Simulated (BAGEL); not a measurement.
# Br2 (bromine) at HF/6-31G(d) (density fitting with cc-pvqz-jkfit, spherical functions)

Aim: the vertical ionisation energy of Br2 (bromine) at HF/6-31G* (density fitting with cc-pvqz-jkfit, spherical functions), from 2 runs. 

The calculation is run with BAGEL 1.2.2.

11 further runs of the same task are left out: 11 set aside as unsound or not needed.

### 1 Starting point

The species is Br2 (2 atoms), meant as a singlet with charge 0. SMILES: `BrBr`. The shape is that of a PBE0-D4/def2-TZVP optimisation.

Bond lengths: Br1–Br2 2.281 Å.

### 2 The energy at HF/6-31G(d) (density fitting with cc-pvqz-jkfit, spherical functions)

File hf.json:

```json
{ "bagel" : [

{
  "title" : "molecule",
  "basis" : "6-31gs.json",
  "df_basis" : "cc-pvqz-jkfit",
  "angstrom" : "true",
  "geometry" : [
    { "atom" : "Br", "xyz" : [       0.972980,      -0.325390,       0.498520 ] },
    { "atom" : "Br", "xyz" : [      -0.972980,       0.325390,      -0.498520 ] }
  ]
},

{
  "title" : "hf"
},

{
  "title" : "print",
  "file" : "orbitals.molden",
  "orbitals" : "true"
}

]}
```

The basis set 6-31G* is read from a file made from the Basis Set Exchange's data (not shown).

Command:

```sh
$ BAGEL_NUM_THREADS=1 BAGEL hf.json > hf.out
```

Log:

```text
* using 1 threads per process

  ===============================================================
  ===============================================================

  *** Geometry ***

  { "atom" : "Br", "xyz" : [      1.838666,     -0.614898,      0.942066 ] },
  { "atom" : "Br", "xyz" : [     -1.838666,      0.614898,     -0.942066 ] },

  Number of auxiliary basis functions:      436

  Since a DF basis is specified, we compute 2- and 3-index integrals:
    o Being stored without compression. Storage requirement is 0.014 GB

  Number of basis functions:       64
  Number of electrons      :       70

    * METHOD: MOLECULE                             0.22

  *** RHF ***

  === Nuclear Repulsion ===
   284.1537568455

      * DIIS with orbital gradients will be used.

  === RHF iteration (6-31gs.json) ===
      0      -5144.17966510          0.00447562           0.07
      1      -5144.18739392          0.00127817           0.07
      2      -5144.18811435          0.00038650           0.07
      3      -5144.18820251          0.00003288           0.07
      4      -5144.18820336          0.00000749           0.07
      5      -5144.18820338          0.00000126           0.07
      6      -5144.18820338          0.00000022           0.07
      7      -5144.18820338          0.00000002           0.07
      8      -5144.18820338          0.00000001           0.07
    * SCF iteration converged.

    * Permanent dipole moment:
           (    0.000000,    -0.000000,     0.000000) a.u.

    * METHOD: HF                                   0.78

    * METHOD: PRINT                                0.01

  ===============================================================
```

Run time: 1.1 s. Hardware: 1 thread of Arm Neoverse V1, shared host; peak memory 0.14 GiB.

### 3 The doublet cation at the same level

File job.json:

```json
{ "bagel" : [

{
  "title" : "molecule",
  "basis" : "6-31gs.json",
  "df_basis" : "cc-pvqz-jkfit",
  "angstrom" : true,
  "geometry" : [
    { "atom" : "Br", "xyz" : [    0.972980,   -0.325390,    0.498520 ] },
    { "atom" : "Br", "xyz" : [   -0.972980,    0.325390,   -0.498520 ] }
  ]
},
{
  "title" : "uhf",
  "charge" : 1,
  "nopen" : 1
},
{
  "title" : "print",
  "file" : "orbitals.molden",
  "orbitals" : true
}

]}
```

The basis set 6-31G* is read from a file made from the Basis Set Exchange's data (not shown).

Command:

```sh
$ BAGEL_NUM_THREADS=1 BAGEL job.json > job.out
```

Log:

```text
* using 1 threads per process

  ===============================================================
  ===============================================================

  *** Geometry ***

  { "atom" : "Br", "xyz" : [      1.838666,     -0.614898,      0.942066 ] },
  { "atom" : "Br", "xyz" : [     -1.838666,      0.614898,     -0.942066 ] },

  Number of auxiliary basis functions:      436

  Since a DF basis is specified, we compute 2- and 3-index integrals:
    o Being stored without compression. Storage requirement is 0.014 GB

  Number of basis functions:       64
  Number of electrons      :       70

    * METHOD: MOLECULE                             0.22

  *** Open-shell HF ***

  === Nuclear Repulsion ===
   284.1537568455

      * DIIS with orbital gradients will be used.

  === UHF iteration (6-31gs.json) ===
      0      -5143.76849389          0.01303682           0.13
      1      -5143.80273135          0.00525580           0.13
      2      -5143.80557735          0.00209414           0.13
      3      -5143.80597280          0.00027312           0.12
      4      -5143.80603378          0.00007599           0.12
      5      -5143.80603923          0.00000975           0.12
      6      -5143.80604000          0.00000163           0.12
      7      -5143.80604009          0.00000078           0.12
      8      -5143.80604011          0.00000030           0.12
      9      -5143.80604012          0.00000005           0.12
     10      -5143.80604012          0.00000001           0.12
     11      -5143.80604012          0.00000000           0.12
    * SCF iteration converged.

    * S^2 (UHF) is 0.7643

    * Permanent dipole moment:
           (    0.000000,    -0.000000,     0.000000) a.u.

    * METHOD: UHF                                  1.65

    * METHOD: PRINT                                0.01

  ===============================================================
```

Run time: 2 s. Hardware: 1 thread of Arm Neoverse V1, shared host; peak memory 0.14 GiB.

### 4 Outcome

Level: HF/6-31G* (density fitting with cc-pvqz-jkfit, spherical functions).

| quantity | value |
| --- | --- |
| singlet Br2: total energy | -5144.18820 Eh |
| singlet Br2: dipole moment | 0.00 D |
| singlet Br2: HOMO energy | -11.09 eV |
| singlet Br2: LUMO energy | 0.00 eV |
| singlet Br2: HOMO–LUMO gap | 11.09 eV |
| doublet cation: total energy | -5143.80604 Eh |
| doublet cation: ⟨S²⟩ | 0.764 |
| vertical ionisation energy (to the doublet cation) | 10.399 eV |

In words: The vertical ionisation energy comes to 10.40 eV (1003 kJ/mol). −ε(HOMO) before ionisation, 11.09 eV, is 0.69 eV above this ionisation energy.
